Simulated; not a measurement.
# NaFe2O4: one candidate of a structure search, part 2 of 3

The task: take a trial cell of NaFe2O4 to zero force and stress.

DFT PBE, scalar-relativistic, plane waves, PAW. Earlier steps stand in the parts before.

### 3 Coarse relaxation

input.yaml

```yaml
crystal:
  lattice:
    - [4.17400232, 0.0, 0.0]
    - [-2.08700116, 3.61479204, 0.0]
    - [0.0, 0.0, 5.43462949]
  atoms:
    - { symbol: Na, position: [0.0, 0.0, 0.0] }
    - { symbol: Fe, position: [0.33333333, 0.66666667, 0.0], spin: 4.0 }
    - { symbol: Fe, position: [0.66666667, 0.33333333, 0.0], spin: 4.0 }
    - { symbol: O, position: [0.33333333, 0.66666667, 0.62148152] }
    - { symbol: O, position: [0.66666667, 0.33333333, 0.62148152] }
    - { symbol: O, position: [0.66666667, 0.33333333, 0.37851848] }
    - { symbol: O, position: [0.33333333, 0.66666667, 0.37851848] }
basis:
  ecutwfc: 420
kpoints:
  mp_grid: { grid: [6, 6, 4] }
hamiltonian:
  xc: pbe
scf:
  occupations: { method: gaussian, width: 0.1 }
  lower_state_search: "off"
output:
  forces: true
  stress: true
  eigenvalues: true
  populations: true
magnetization:
  spin_polarized: true
relax:
  adjacent_minimum: "off"
  f_tol: 0.04
  max_steps: 70
  cell: { stress_tol: 0.4 }
```

Started as:

```bash
$ dft run input.yaml --threads 1 --pin off --max-ram 2560MiB --backend cpu --events-out ev --progress --plain --runs-dir out
```

The log of the run:

```text
Warning: RAYON_NUM_THREADS=1 ignored (pool sized by the plan → 1); use --threads N
Engine: dft, x86_64-unknown-linux-gnu
Pseudopotentials: kind: paw
Pseudopotential: Na, paw, valence charge 9, recommended cutoff 420 eV (normal), Na.paw
Pseudopotential: Fe, paw, valence charge 16, recommended cutoff 420 eV (normal), Fe.paw
Pseudopotential: O, paw, valence charge 6, recommended cutoff 420 eV (normal), O.paw
Functional definition: PBE
  parameter kappa = 0.804
  parameter beta = 0.06672455060314922
  exchange = pbe_x(kappa = kappa, mu = beta*pi^2/3)
  correlation = pbe_c(beta = beta)
Crystal: 7 atoms, lattice volume = 81.999 Å³
Basis set: ecut = 420 eV, 1585 PW (Γ), exchange–correlation on 60×60×80 points (8 copies of the dense FFT grid, shifted against one another)
Bands: 44, of which v1, the nominal top of the filled ones, is band 33 counted from 1 (32 counted from 0)
Symmetry: 24 space group operations
Space group: P6/mmm (ITA 191), of the structure as read, at distance tolerance 4.3e-5 Å
Magnetic group: BNS 191.233 (UNI 1463), of the structure as read, at distance tolerance 4.3e-5 Å
k-points: 21 of 144
Non-local potential: Na, projectors of the file, l = 0: 3, l = 1: 2, l = 2: 1
Non-local potential: Fe, projectors of the file, l = 0: 3, l = 1: 2, l = 2: 3, l = 3: 1
Non-local potential: O, projectors of the file, l = 0: 2, l = 1: 2, l = 2: 1
PAW form: soft (Blöchl's): semilocal exchange-correlation on the pseudo side does not see the compensation charge
PAW one-centre angular grid: Na, 110 points (default); XC on 64 Gauss nodes
PAW one-centre angular grid: Fe, 590 points (default); XC on 64 Gauss nodes
PAW one-centre angular grid: O, 110 points (default); XC on 64 Gauss nodes
Initial density: superposition of atomic densities (chi_scale 0.1, normalization cell, long waves kept (reshape's long-wave potential 0.58 eV rms))
Starting moments: Σ|m| = 8 μB on 2 of 7 sites
Initial wavefunctions: pseudopotential atomic-orbital guess
Functional: x = pbe(κ = 0.804, μ = 0.2195149727645171), c = pbe(β = 0.06672455060314922)
SCF iter   1: F=—  HF=-12802.131625 eV  |F-HF|=—  |Δ(HF+E_count)|=         —  Δρ=5.59e-1 (↑2.28e-1 ↓5.59e-1)  dr2=8.46e2  dr2_m=3.64e1  M=0.477 μB ∫|m|=0.588 μB  β_m=0.30  ethr=3.10e-3  ⟨swp⟩=7.5  Hψ=8073  notcnv=0
preconditioner: auto → Kerker (q_TF=auto, 2.625 Å⁻¹)  [metal: Δε(μ)=0.069 eV  Ē_g=13.548 eV  σ=0.100 eV  W_gap=0.36  n_scr=22 (ndim 8)  ℏωp=26.3 eV  f_vac=0.084  D(μ)=1.45/eV (n_scr^D=8)]
spin=Collinear: Kerker preconditioning applied to the charge; magnetization (m = ρ↑ − ρ↓) channel mixes plain (no charge-response kernel on spin).
SCF iter   2: F=—  HF=-12715.772830 eV  |F-HF|=—  |Δ(HF+E_count)|=    8.64e1  Δρ=1.62e-1 (↑1.62e-1 ↓8.92e-2)  dr2=5.06e1  dr2_m=4.95e0  M=4.707 μB ∫|m|=5.032 μB  β_m=0.30  ethr=3.10e-3  ⟨swp⟩=4.1  Hψ=5358  notcnv=0  defer=194
Mixer restart at iter 2: flushing history
spin-set hold released at iteration 2 (the charge has settled, or the pull on large starting moments outlasts its swing): the magnetisation degrees of freedom join the quasi-Newton model from the next iteration; the mixer history was flushed
SCF iter   3: F=—  HF=-12708.882966 eV  |F-HF|=—  |Δ(HF+E_count)|=    6.89e0  Δρ=9.10e-2 (↑7.72e-2 ↓9.10e-2)  dr2=3.97e1  dr2_m=3.17e0  M=4.422 μB ∫|m|=4.760 μB  β_m=0.46  ethr=3.10e-3  ⟨swp⟩=3.7  Hψ=4168  notcnv=0  defer=174
SCF iter   4: F=—  HF=-12705.671043 eV  |F-HF|=—  |Δ(HF+E_count)|=    3.21e0  Δρ=1.08e-1 (↑1.06e-1 ↓1.08e-1)  dr2=2.46e1  dr2_m=5.60e-2  M=5.468 μB ∫|m|=5.629 μB  β_m=0.41  ethr=3.10e-3  ⟨swp⟩=4.0  Hψ=3516  notcnv=0  defer=184
SCF iter   5: F=—  HF=-12703.394813 eV  |F-HF|=—  |Δ(HF+E_count)|=    2.28e0  Δρ=3.87e-2 (↑2.15e-2 ↓3.87e-2)  dr2=1.14e1  dr2_m=9.03e-2  M=4.454 μB ∫|m|=4.753 μB  β_m=0.44  ethr=3.10e-3  ⟨swp⟩=4.0  Hψ=4309  notcnv=0  defer=160
SCF iter   6: F=—  HF=-12702.259361 eV  |F-HF|=—  |Δ(HF+E_count)|=    1.14e0  Δρ=1.68e-2 (↑1.19e-2 ↓1.68e-2)  dr2=1.37e0  dr2_m=5.12e-2  M=4.816 μB ∫|m|=5.076 μB  β_m=0.72  ethr=3.10e-3  ⟨swp⟩=2.5  Hψ=2750  notcnv=0  defer=168
SCF iter   7: F=—  HF=-12702.122990 eV  |F-HF|=—  |Δ(HF+E_count)|=   1.36e-1  Δρ=2.87e-2 (↑2.10e-2 ↓2.87e-2)  dr2=3.09e0  dr2_m=2.95e-2  M=4.586 μB ∫|m|=5.008 μB  β_m=0.65  ethr=2.10e-3  ⟨swp⟩=2.5  Hψ=2853  notcnv=0  defer=160  recentre
SCF iter   8: F=—  HF=-12701.944165 eV  |F-HF|=—  |Δ(HF+E_count)|=   1.79e-1  Δρ=5.47e-3 (↑5.47e-3 ↓3.37e-3)  dr2=7.49e-2  dr2_m=7.24e-3  M=4.853 μB ∫|m|=5.428 μB  β_m=0.83  ethr=2.10e-3  ⟨swp⟩=2.3  Hψ=2175  notcnv=0  defer=159
SCF iter   9: F=—  HF=-12701.973134 eV  |F-HF|=—  |Δ(HF+E_count)|=   2.90e-2  Δρ=4.06e-3 (↑4.06e-3 ↓2.75e-3)  dr2=9.78e-3  dr2_m=5.04e-3  M=4.763 μB ∫|m|=5.707 μB  β_m=0.91  ethr=1.15e-4  ⟨swp⟩=2.1  Hψ=3050  notcnv=0  defer=159
SCF iter  10: F=—  HF=-12701.979189 eV  |F-HF|=—  |Δ(HF+E_count)|=   6.06e-3  Δρ=3.64e-3 (↑1.93e-3 ↓3.64e-3)  dr2=2.19e-2  dr2_m=2.21e-3  M=4.733 μB ∫|m|=5.770 μB  β_m=0.95  ethr=1.50e-5  ⟨swp⟩=2.5  Hψ=2392  notcnv=0  defer=159
SCF iter  11: F=—  HF=-12701.984096 eV  |F-HF|=—  |Δ(HF+E_count)|=   4.91e-3  Δρ=1.87e-3 (↑1.21e-3 ↓1.87e-3)  dr2=6.78e-3  dr2_m=4.79e-4  M=4.589 μB ∫|m|=5.871 μB  β_m=0.97  ethr=1.50e-5  ⟨swp⟩=2.0  Hψ=2704  notcnv=0  defer=159
SCF iter  12: F=—  HF=-12701.983740 eV  |F-HF|=—  |Δ(HF+E_count)|=   3.55e-4  Δρ=6.76e-4 (↑6.76e-4 ↓5.04e-4)  dr2=1.02e-3  dr2_m=9.39e-5  M=4.579 μB ∫|m|=5.903 μB  β_m=0.95  ethr=1.04e-5  ⟨swp⟩=2.0  Hψ=1893  notcnv=0  defer=159
SCF iter  13: F=—  HF=-12701.983712 eV  |F-HF|=—  |Δ(HF+E_count)|=   2.79e-5  Δρ=4.21e-4 (↑3.08e-4 ↓4.21e-4)  dr2=1.98e-4  dr2_m=4.55e-5  M=4.574 μB ∫|m|=5.928 μB  β_m=0.84  ethr=1.57e-6  ⟨swp⟩=2.2  Hψ=2431  notcnv=0  defer=159
SCF iter  14: F=—  HF=-12701.983707 eV  |F-HF|=—  |Δ(HF+E_count)|=   5.71e-6  Δρ=6.04e-4 (↑2.65e-4 ↓6.04e-4)  dr2=8.36e-4  dr2_m=2.29e-5  M=4.570 μB ∫|m|=5.948 μB  β_m=0.92  ethr=3.05e-7  ⟨swp⟩=2.0  Hψ=2956  notcnv=0  defer=159  recentre
SCF iter  15: F=—  HF=-12701.983669 eV  |F-HF|=—  |Δ(HF+E_count)|=   3.78e-5  Δρ=1.51e-4 (↑5.26e-5 ↓1.51e-4)  dr2=5.37e-5  dr2_m=2.32e-6  M=4.564 μB ∫|m|=5.948 μB  β_m=0.96  ethr=3.05e-7  ⟨swp⟩=1.9  Hψ=1818  notcnv=0  defer=159
SCF iter  16: F=—  HF=-12701.983900 eV  |F-HF|=—  |Δ(HF+E_count)|=   2.31e-4  Δρ=2.19e-5 (↑1.54e-5 ↓2.19e-5)  dr2=6.06e-7  dr2_m=1.58e-7  M=4.562 μB ∫|m|=5.946 μB  β_m=0.98  ethr=8.26e-8  ⟨swp⟩=2.1  Hψ=2389  notcnv=0  defer=157
SCF iter  17: F=—  HF=-12701.983900 eV  |F-HF|=—  |Δ(HF+E_count)|=   5.65e-7  Δρ=8.71e-6 (↑6.43e-6 ↓8.71e-6)  dr2=2.02e-7  dr2_m=5.42e-9  M=4.561 μB ∫|m|=5.948 μB  β_m=0.99  ethr=9.32e-10  ⟨swp⟩=2.0  Hψ=2860  notcnv=0  defer=157
iter 18 did not close the SCF: its close was put off until two iterations running show no level that it waits for move by more than its bar (scf_convergence_deferred on its scf_iter line)
SCF iter  18: F=-12701.983900 eV  HF=-12701.983900 eV  |F-HF|=1.62e-8  |Δ(HF+E_count)|=   6.58e-8  Δρ=5.55e-6 (↑4.15e-6 ↓5.55e-6)  dr2=6.30e-8  dr2_m=4.04e-9  M=4.562 μB ∫|m|=5.948 μB  β_m=1.00  ethr=1.54e-10  ⟨swp⟩=11.8  Hψ=8443  notcnv=0
iter 19 did not close the SCF: its close was put off until two iterations running show no level that it waits for move by more than its bar (scf_convergence_deferred on its scf_iter line)
SCF iter  19: F=-12701.983900 eV  HF=-12701.983900 eV  |F-HF|=8.25e-9  |Δ(HF+E_count)|=   1.66e-8  Δρ=2.74e-6 (↑1.96e-6 ↓2.74e-6)  dr2=1.54e-8  dr2_m=4.24e-10  M=4.562 μB ∫|m|=5.948 μB  β_m=1.00  ethr=9.70e-11  ⟨swp⟩=2.1  Hψ=5409  notcnv=0
SCF iter  20: F=-12701.983900 eV  HF=-12701.983900 eV  |F-HF|=2.47e-8  |Δ(HF+E_count)|=   3.19e-9  Δρ=2.95e-6 (↑1.66e-6 ↓2.95e-6)  dr2=2.59e-8  dr2_m=3.75e-10  M=4.562 μB ∫|m|=5.947 μB  ethr=2.37e-11  ⟨swp⟩=2.0  Hψ=5378  notcnv=0
SCF 1 converged in 20 iterations: F = -12701.983900 eV  dr2 = 2.59e-8
relax step   1: F+E_penalty+E_count = -12701.98390038 eV  Δ(F+E_penalty+E_count) = +0.000e0 eV  max|allowed force component| = 1.085e-1 eV/Å  Δτ_max = 0.0000 Å  P = +12.190 GPa  Ω = 81.999 Å³  (20 SCF iters, dr2 threshold 1.00e-7 eV, accepted)
[... from here on, the SCF cycles and remarks between the steps are left out ...]
relax step   2: F+E_penalty+E_count = -12703.53807124 eV  Δ(F+E_penalty+E_count) = -1.554e0 eV  max|allowed force component| = 1.123e0 eV/Å  Δτ_max = 0.0093 Å  P = +4.448 GPa  Ω = 87.887 Å³  energy of the carried Pulay correction = -2.315e-2 eV  (13 SCF iters, dr2 threshold 7.00e-7 eV, accepted)
relax step   3: F+E_penalty+E_count = -12704.79013300 eV  Δ(F+E_penalty+E_count) = -1.252e0 eV  max|allowed force component| = 1.603e0 eV/Å  Δτ_max = 0.0344 Å  P = +4.149 GPa  Ω = 87.914 Å³  energy of the carried Pulay correction = -2.325e-2 eV  (12 SCF iters, dr2 threshold 7.00e-7 eV, accepted)
relax step   4: F+E_penalty+E_count = -12705.37473255 eV  Δ(F+E_penalty+E_count) = -5.846e-1 eV  max|allowed force component| = 6.802e-2 eV/Å  Δτ_max = 0.0466 Å  P = +10.177 GPa  Ω = 87.532 Å³  energy of the carried Pulay correction = -2.180e-2 eV  (12 SCF iters, dr2 threshold 7.00e-7 eV, accepted)
relax step   5: F+E_penalty+E_count = -12705.55330055 eV  Δ(F+E_penalty+E_count) = -1.786e-1 eV  max|allowed force component| = 2.150e-2 eV/Å  Δτ_max = 0.0001 Å  P = +2.586 GPa  Ω = 92.538 Å³  energy of the carried Pulay correction = -4.034e-2 eV  (13 SCF iters, dr2 threshold 7.00e-7 eV, accepted)
relax step   6: F+E_penalty+E_count = -12705.56450839 eV  Δ(F+E_penalty+E_count) = -1.121e-2 eV  max|allowed force component| = 6.484e-2 eV/Å  Δτ_max = 0.0026 Å  P = -0.072 GPa  Ω = 94.747 Å³  energy of the carried Pulay correction = -4.818e-2 eV  (9 SCF iters, dr2 threshold 7.00e-7 eV, accepted)
relax step   7: F+E_penalty+E_count = -12705.56526108 eV  Δ(F+E_penalty+E_count) = -7.527e-4 eV  max|allowed force component| = 8.388e-3 eV/Å  Δτ_max = 0.0014 Å  P = +0.006 GPa  Ω = 94.627 Å³  energy of the carried Pulay correction = -4.776e-2 eV  (8 SCF iters, dr2 threshold 2.63e-7 eV, accepted)
relax step   8: F+E_penalty+E_count = -12706.06058627 eV  Δ(F+E_penalty+E_count) = -4.953e-1 eV  max|allowed force component| = 4.754e-2 eV/Å  Δτ_max = 0.0000 Å  P = +6.143 GPa  Ω = 94.627 Å³  stress off target by 9.04e0 GPa  SCF on the basis re-selected at this cell (its energy is not comparable with the rows above)  (11 SCF iters)
relax step   9: F+E_penalty+E_count = -12706.32093303 eV  Δ(F+E_penalty+E_count) = -2.603e-1 eV  max|allowed force component| = 2.209e-1 eV/Å  Δτ_max = 0.0021 Å  P = +3.088 GPa  Ω = 102.140 Å³  energy of the carried Pulay correction = -4.191e-2 eV  (11 SCF iters, dr2 threshold 7.00e-7 eV, accepted)
relax step  10: F+E_penalty+E_count = -12706.34836311 eV  Δ(F+E_penalty+E_count) = -2.743e-2 eV  max|allowed force component| = 7.386e-2 eV/Å  Δτ_max = 0.0064 Å  P = -0.008 GPa  Ω = 108.506 Å³  energy of the carried Pulay correction = -9.439e-2 eV  (13 SCF iters, dr2 threshold 7.00e-7 eV, accepted)
relax step  11: F+E_penalty+E_count = -12706.34695578 eV  Δ(F+E_penalty+E_count) = +1.407e-3 eV  max|allowed force component| = 1.200e-2 eV/Å  Δτ_max = 0.0017 Å  P = -0.019 GPa  Ω = 108.715 Å³  energy of the carried Pulay correction = -9.622e-2 eV  (7 SCF iters, dr2 threshold 3.41e-7 eV, accepted)
relax step  12: F+E_penalty+E_count = -12706.48852892 eV  Δ(F+E_penalty+E_count) = -1.416e-1 eV  max|allowed force component| = 1.980e-3 eV/Å  Δτ_max = 0.0000 Å  P = +1.044 GPa  Ω = 108.715 Å³  stress off target by 1.64e0 GPa  SCF on the basis re-selected at this cell (its energy is not comparable with the rows above)  (10 SCF iters)
relax step  13: F+E_penalty+E_count = -12706.49789566 eV  Δ(F+E_penalty+E_count) = -9.367e-3 eV  max|allowed force component| = 2.956e-2 eV/Å  Δτ_max = 0.0016 Å  P = +0.600 GPa  Ω = 111.129 Å³  energy of the carried Pulay correction = -9.600e-3 eV  (9 SCF iters, dr2 threshold 7.00e-7 eV, accepted)
relax step  14: F+E_penalty+E_count = -12706.49088568 eV  Δ(F+E_penalty+E_count) = +7.010e-3 eV  max|allowed force component| = 1.565e-2 eV/Å  Δτ_max = 0.0003 Å  P = -0.106 GPa  Ω = 113.958 Å³  energy of the carried Pulay correction = -2.269e-2 eV  (9 SCF iters, dr2 threshold 7.00e-7 eV, accepted)
relax step  15: F+E_penalty+E_count = -12706.51689118 eV  Δ(F+E_penalty+E_count) = -2.601e-2 eV  max|allowed force component| = 1.331e-2 eV/Å  Δτ_max = 0.0000 Å  P = -0.015 GPa  Ω = 113.958 Å³  stress off target by 3.00e-1 GPa  SCF on the basis re-selected at this cell (its energy is not comparable with the rows above)  (11 SCF iters)
basis re-selected at this cell: Δ(F+E_penalty+E_count) = -2.601e-2 eV, ΔP = +0.091 GPa vs the last step (what re-selecting the basis moved, of the pressure what is left beyond the Pulay correction that the steps carried, after the strain that the cell walked since its last selection, with what the two solves' SCF thresholds leave and, on support functions, any second-order correction that the steps lacked; it is no measure of the basis error at this ecutwfc). This SCF's stress stands 3.00e-1 GPa from its target on what of the cell is left free (relax.cell.stress_tol is 4.00e-1 GPa) and its largest allowed force component is 1.33e-2 eV/Å (relax.f_tol is 4.00e-2 eV/Å): within both
SCF converged after 11 iterations
an eigenvalue changed by more than its tolerance at an iteration that met the thresholds in force, so the SCF went on 1 time: the last check found none over its tolerance
Magnetization: 5.6289 μB (35.3144 up, 29.6856 down)
Absolute magnetization: 6.0131 μB (∫|ρ↑−ρ↓|, with the PAW one-centre terms)
Spin contamination: 0.1710 ħ² per cell (⟨S²⟩ above its minimum at these occupations)
Per-site moments (μB) at R_I (Å): [(-0.04085034762979301, 1.2426231724699102), (2.265963331046655, 0.7183565903954496), (2.2659633310466556, 0.7183565903954496), (0.08918307623889524, 0.5571066600919178), (0.08918307623889545, 0.5571066600919178), (0.08918307623889585, 0.5571066600919178), (0.08918307623889583, 0.5571066600919178)]
Free energy (F): -12706.516891 eV
Harris-Foulkes:  -12706.516891 eV  (|F-HF|=6.37e-11)
Internal energy: -12706.484831 eV  (E = F + TS)
E sigma→0 (E₀):  -12706.500861 eV
Entropy (-TS):   -0.032060 eV (-4.580 meV/atom)
Fermi energy:    5.299575 eV
--- Per-component energies (eV) ---
  E_band       = -1196.289372
  E_kinetic    = 1504.685272
  E_local      = -10298.696589  (includes V_loc(G=0)·N_el)
  E_nonlocal   = 759.310124
  E_hartree    = 4169.646033
  E_xc         = -558.120594
  E_vxc        = -714.454630  (∫ρ·V_xc dr)
  E_paw        = -3632.022475  (= ΣΔE_a)
  E_vpaw       = -786.439622  (= ΣTr[D̂ρ^β])
  E_aug_tail   = 0.011135  (compensation charges beyond the density's cutoff)
  E_ewald      = -4651.297737
  E_smearing   = -0.032060  (= −TS)
  E_closure    = -0.000000  (closes the sum)
  Σ components = -12706.516891   (vs F -12706.516891, Δ=0.00e0)
--- Forces (eV/Å), atoms counted from 1 ---
  atom   1  Na     0.00000000    -0.00000000     0.00000000
  atom   2  Fe     0.00000000    -0.00000000     0.00000000
  atom   3  Fe    -0.00000000     0.00000000    -0.00000000
  atom   4  O     -0.00000000    -0.00000000     0.01331317
  atom   5  O     -0.00000000     0.00000000     0.01331317
  atom   6  O     -0.00000000     0.00000000    -0.01331317
  atom   7  O     -0.00000000    -0.00000000    -0.01331317
  max |Σ_I F_I| component: 1.16e-17 eV/Å
--- Stress (GPa, compression-positive) ---
        0.127977      -0.000000       0.000000
       -0.000000       0.127977      -0.000000
        0.000000      -0.000000      -0.299790
  P = ⅓ Tr σ = -0.0146 GPa (-0.146 kbar)
--- Band table (eV; the first three rows and the last of 42) ---
  k-point 0 ↑: bands = ["-83.5139", "-83.5110", "-50.0475", "-50.0440", "-49.3735", "-49.3735", "-49.3539", "-49.3539", "-47.3559", "-19.2816", "-19.2723", "-19.2723", "-19.1569", "-18.9123", "-11.1308", "-10.8126", "-5.4036", "-5.1455", "-1.6295", "-1.6295", "-0.7211", "-0.7211", "0.7685", "0.7685", "1.3510", "1.3510", "1.4597", "2.9080", "2.9080", "2.9482", "2.9482", "5.0125", "5.3039", "5.3039", "5.5728", "5.5728", "7.9154", "9.6487", "9.6487", "9.8333", "10.4510", "10.7938", "10.7938", "10.9447"]
[... 3 lines left out ...]
--- Relaxed structure (12 steps of the walk, 12 accepted, 3 SCFs on fresh bases) ---
  F+E_penalty+E_count = -12706.51689118 eV   max|allowed force component| = 1.331e-2 eV/Å   (the final SCF, on the basis selected at the relaxed cell)
  cell:  # Å, volume = 113.9580 Å³
    - [5.217664168194687, -1.5304623718785629e-34, 0.0]
    - [-2.6088320840973434, 4.518629718072401, 0.0]
    - [0.0, 0.0, 4.8335026445644065]
  atoms:
    - { symbol: Na, position: [4.5148407053177135e-35, 1.6673515121310644e-34, 5.015970341113061e-19] }
    - { symbol: Fe, position: [0.33333333333333337, 0.6666666666666667, 5.015970341113061e-19] }
    - { symbol: Fe, position: [0.6666666666666667, 0.33333333333333337, 5.015970341113061e-19] }
    - { symbol: O, position: [0.33333333333333337, 0.6666666666666667, 0.6397083750167829] }
    - { symbol: O, position: [0.6666666666666667, 0.33333333333333337, 0.6397083750167829] }
    - { symbol: O, position: [0.6666666666666667, 0.33333333333333337, 0.3602916249832174] }
    - { symbol: O, position: [0.33333333333333337, 0.6666666666666667, 0.3602916249832174] }
--- Löwdin populations: 7 sites ---
  site symbol       q [e]    m [muB]
     0     Na      8.4391    -0.0775
     1     Fe     15.4737     2.5741
     2     Fe     15.4737     2.5741
     3      O      6.3055     0.1462
     4      O      6.3055     0.1462
     5      O      6.3055     0.1462
     6      O      6.3055     0.1462
  spilling = 0.006022 (of n_electrons = 65.000000)
```

Run time: 4.4 min. Hardware: 1 thread of Intel Xeon Platinum 8259CL at 2.50GHz (Skylake/Cascade Lake), shared host; peak memory 0.57 GiB.

The steps of the relaxation:

| step | E - E(step 1) (eV/cell) | largest force component (eV/Å) | pressure (GPa) | volume (Å³) |
| --- | --- | --- | --- | --- |
| 1 | 0.0000 | 0.1085 | 12.19 | 82.00 |
| 2 | -1.5542 | 1.1230 | 4.45 | 87.89 |
| 3 | -2.8062 | 1.6032 | 4.15 | 87.91 |
| 4 | -3.3908 | 0.0680 | 10.18 | 87.53 |
| 5 | -3.5694 | 0.0215 | 2.59 | 92.54 |
| 6 | -3.5806 | 0.0648 | -0.07 | 94.75 |
| 7 | -3.5814 | 0.0084 | 0.01 | 94.63 |
| 8 | -4.0767 | 0.0475 | 6.14 | 94.63 |
| 9 | -4.3370 | 0.2209 | 3.09 | 102.14 |
| 10 | -4.3645 | 0.0739 | -0.01 | 108.51 |
| 11 | -4.3631 | 0.0120 | -0.02 | 108.72 |
| 12 | -4.5046 | 0.0020 | 1.04 | 108.72 |
| 13 | -4.5140 | 0.0296 | 0.60 | 111.13 |
| 14 | -4.5070 | 0.0156 | -0.11 | 113.96 |
| 15 | -4.5330 | 0.0133 | -0.01 | 113.96 |

Step 1 is the start. Steps 8, 12, 15 each repeat the geometry before them on a plane-wave basis chosen anew, so the energy can jump there without any move. The walk judges its steps with a correction for the finite basis (Pulay term) that this column leaves out, so accepted steps can climb here and lower ones be refused.

|  | before | after | change |
| --- | --- | --- | --- |
| a (Å) | 4.174 | 5.218 | +25.0 % |
| b (Å) | 4.174 | 5.218 | +25.0 % |
| c (Å) | 5.435 | 4.834 | -11.1 % |
| volume (Å³/atom) | 11.71 | 16.28 | +39.0 % |
| shortest distance (Å) | 1.320 | 1.351 | +2.3 % |
| space group (0.01 Å) | P6/mmm | P6/mmm | same |

Forces and stress were held to the start's 24 operations: a distortion of lower symmetry was not tested.

Per atom:

```
atom  moment in the atom's sphere (μB)  Löwdin electrons
 Na1                             -0.04              8.44
 Fe2                              2.27             15.47
 Fe3                              2.27             15.47
  O4                              0.09              6.31
  O5                              0.09              6.31
  O6                              0.09              6.31
  O7                              0.09              6.31
```

The Löwdin counts miss 0.39 of the 65 electrons, which the atomic orbitals do not span, so they are no charges.

(Continued in part 3 of 3.)
